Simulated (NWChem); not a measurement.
|  | SMILES | formula | geometry optimised at |
|---|---|---|---|
| A | Br[Si]S | SiHSBr, singlet | PBE0/def2-SVP |
| B | [F][WH4][F] | WH4F2 | PBE0/def2-SVP |
| C | C=C/C=C/C | C5H8 | PBE0/def2-SVP |
| D | C=C=[CH][GeH3] | C3H6Ge | PBE-D3(BJ)/def2-SVP |

Problem. Rank by vertical ionisation energy (ΔSCF), lowest first, as NWChem gives it at B3LYP/def2-SVP; def2 core potentials past Kr. Flexible species stand in one conformer each, which need not be the lowest.

Solution. C (8.36 eV), A (9.21 eV), D (9.42 eV), B (10.55 eV)
